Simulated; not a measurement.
# C3H5BF2: the cost of one run

Computed with an electronic-structure code, Gaussian basis. Level: the settings change from run to run.

### 1 The relaxed structure

The structure was relaxed beforehand with PBE0-D4 in a triple-zeta def2 set.

11 atoms, charge 0, spin multiplicity 1.

Atoms are counted from 1 here; the program's logs count them from 0.

Bond lengths: C1–C2 1.325 Å, C1–H7 1.086 Å, C1–H8 1.083 Å, C2–C3 1.493 Å, C2–H9 1.088 Å, C3–B4 1.564 Å, C3–H10 1.102 Å, C3–H11 1.094 Å, B4–F5 1.322 Å, B4–F6 1.321 Å. Angles: C2–C1–H7 121.6°, C2–C1–H8 121.4°, H7–C1–H8 117.0°, C1–C2–C3 124.8°, C1–C2–H9 119.0°, C3–C2–H9 116.2°, C2–C3–B4 115.0°, C2–C3–H10 109.8°, C2–C3–H11 111.4°, B4–C3–H10 105.2°, B4–C3–H11 109.5°, H10–C3–H11 105.3°, C3–B4–F5 121.2°, C3–B4–F6 122.5°, F5–B4–F6 116.3°.

Coordinates:

```mol
C3H5BF2
  3D, bonds by distance, orders not assigned

 11 10  0  0  0  0  0  0  0  0999 V2000
   -0.2885   -1.7109    0.7779 C   0  0
    0.0332   -0.4255    0.7790 C   0  0
    0.5727    0.3181   -0.3980 C   0  0
   -0.2857    1.5425   -0.8552 B   0  0
   -0.1661    2.0475   -2.0709 F   0  0
   -1.1381    2.1510   -0.0505 F   0  0
   -0.1634   -2.3278   -0.1069 H   0  0
   -0.6893   -2.1930    1.6615 H   0  0
   -0.1137    0.1546    1.6871 H   0  0
    1.5633    0.7352   -0.1545 H   0  0
    0.7408   -0.3486   -1.2488 H   0  0
  1  2  8  0
  2  3  8  0
  3  4  8  0
  4  5  8  0
  4  6  8  0
  1  7  8  0
  1  8  8  0
  2  9  8  0
  3 10  8  0
  3 11  8  0
M  END
```

### 2 B2GP-PLYP/cc-pVTZ

Options: a grid of angular degree 23.

in.yaml

```yaml
crystal:
  periodic: [false, false, false]
  atoms:
    - {symbol: C, position_ang: [-0.288463, -1.710942, 0.777867]}
    - {symbol: C, position_ang: [0.033190, -0.425546, 0.779012]}
    - {symbol: C, position_ang: [0.572724, 0.318124, -0.397952]}
    - {symbol: B, position_ang: [-0.285727, 1.542481, -0.855241]}
    - {symbol: F, position_ang: [-0.166117, 2.047546, -2.070921]}
    - {symbol: F, position_ang: [-1.138053, 2.151040, -0.050539]}
    - {symbol: H, position_ang: [-0.163354, -2.327802, -0.106901]}
    - {symbol: H, position_ang: [-0.689331, -2.192969, 1.661496]}
    - {symbol: H, position_ang: [-0.113651, 0.154609, 1.687097]}
    - {symbol: H, position_ang: [1.563311, 0.735236, -0.154508]}
    - {symbol: H, position_ang: [0.740770, -0.348576, -1.248809]}
basis:
  gaussian: {orbitals: cc-pVTZ, final_grid: {core_spheres: 8, valence_spheres: 7, degree: 23}}
hamiltonian: {xc: {name: B2GP-PLYP}}
output: {forces: true}
```

Run with:

```bash
$ dft run in.yaml --threads 4 --pin off --events-out ev --progress --plain --max-ram 10444MiB
```

What time and memory should one allow on 4 threads of AMD EPYC 9R45, shared host?

About 4.7 s, with a peak of 0.82 GiB.
